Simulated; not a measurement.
# C3H4OSi: vertical spin-state energies

Which spin state of C3H4OSi lies lowest at this geometry? Wanted for C3H4OSi: vertical spin-state energies. SMILES: O=C=C=C[SiH3].

Computed with an electronic-structure code through its Python package. Level of theory: Hartree-Fock/def2-TZVP.

## (1) Starting point

Bond lengths: O1–C2 1.241 Å, C2–C3 1.224 Å, C3–C4 1.250 Å, C4–Si5 1.877 Å, C4–H6 1.063 Å, Si5–H7 1.478 Å, Si5–H8 1.441 Å, Si5–H9 1.539 Å. Angles: O1–C2–C3 179.7°, C2–C3–C4 174.5°, C3–C4–Si5 116.8°, C3–C4–H6 128.6°, Si5–C4–H6 114.4°, C4–Si5–H7 108.8°, C4–Si5–H8 110.8°, C4–Si5–H9 109.2°, H7–Si5–H8 110.5°, H7–Si5–H9 107.0°, H8–Si5–H9 110.5°.

Input file c3h4osi.xyz:

```xyz
9

O     2.53720   -2.48730   -0.03810
C     1.81400   -1.48550   -0.15370
C     1.09610   -0.50090   -0.27040
C     0.46160    0.57070   -0.37470
Si   -1.30440    0.57310    0.26080
H     0.75660    1.47170   -0.85470
H    -1.89470    1.90630    0.02000
H    -2.08400   -0.44940   -0.39020
H    -1.29400    0.35490    1.78390
```

## (2) Script

The input, spin_c3h4osi.py:

```python
"""Gap between spin states of C3H4OSi at one geometry."""

import dft as az


def main() -> None:
    mol = az.Crystal.molecule_from_extxyz("c3h4osi.xyz")

    base = mol.calculation().basis(gaussian="def2-TZVP").functional("hf")
    found = {}
    for unpaired in [0, 2]:
        report = base.spin("collinear", total=unpaired).run(threads=1).report
        s = unpaired / 2
        found[unpaired] = report["free_energy_ev"]
        print(f"2S+1 = {unpaired + 1}: E = {found[unpaired]:.5f} eV, <S^2> = {abs(report['mean_field']['state']['spin_squared']):.3f} (pure state {s * (s + 1):.2f})")
    lowest = min(found, key=found.get)
    for unpaired, e in found.items():
        print(f"multiplicity {unpaired + 1}: {(e - found[lowest]):.3f} eV above the lowest")


if __name__ == "__main__":
    main()
```

## (3) The input behind the calls

The package turns the script's settings into the engine's input (first run):

```yaml
crystal:
  periodic: [false, false, false]
  atoms:
    - { symbol: O, position_ang: [2.5372, -2.4873, -0.0381] }
    - { symbol: C, position_ang: [1.814, -1.4855, -0.1537] }
    - { symbol: C, position_ang: [1.0961, -0.5009, -0.2704] }
    - { symbol: C, position_ang: [0.4616, 0.5707, -0.3747] }
    - { symbol: Si, position_ang: [-1.3044, 0.5731, 0.2608] }
    - { symbol: H, position_ang: [0.7566, 1.4717, -0.8547] }
    - { symbol: H, position_ang: [-1.8947, 1.9063, 0.02] }
    - { symbol: H, position_ang: [-2.084, -0.4494, -0.3902] }
    - { symbol: H, position_ang: [-1.294, 0.3549, 1.7839] }
basis:
  gaussian:
    orbitals: def2-TZVP
hamiltonian:
  xc: hf
magnetization:
  spin_polarized: true
  initial_magnetization: 0.0
```

## (4) Running it

Run with:

```
$ python spin_c3h4osi.py
```

Output:

```text
2S+1 = 1: E = -13053.19953 eV, <S^2> = 0.343 (pure state 0.00)
2S+1 = 3: E = -13052.54827 eV, <S^2> = 2.123 (pure state 2.00)
multiplicity 1: 0.000 eV above the lowest
multiplicity 3: 0.651 eV above the lowest
```

Run time: 58 s. Hardware: 1 thread of Arm Neoverse V1, shared host; peak memory 0.68 GiB.

## (5) Inputs of later runs

The engine's inputs for the other runs:

Run 2, against run 1:

```diff
@@ -20 +20 @@
-  initial_magnetization: 0.0
+  initial_magnetization: 2.0
```

## (6) What each run gave

From the records of these 2 runs:

| run | 2S+1 | energy from run 1 (eV) | <S²> | SCF cycles | CPU time (s) |
| --- | --- | --- | --- | --- | --- |
| 1 | 1 | 0.0000 | 0.34 | 135 | 34 |
| 2 | 3 | 0.6513 | 2.12 | 98 | 22 |

## (7) Results

| quantity | value |
| --- | --- |
| runs compared | 2 |
| lowest | run 1 (2S+1 = 1) |
| next above it by | 0.651 eV |

**Reading.** In order: multiplicity 1 (+0.00 eV) and multiplicity 3 (+0.65 eV), all at the one geometry. What to keep in mind:
- Total energies depend on the basis set; only differences at equal settings carry meaning.
- The geometry is a force-field or estimated start, not a minimum of this method, and the basis set is short of its limit. All parts are taken at fixed geometry, without zero-point energy.
- The expectation value of S² is noticeably off S(S+1) in at least one run, so that state is spin-contaminated.
- Hartree-Fock leaves correlation out, so it favours high-spin states too much.
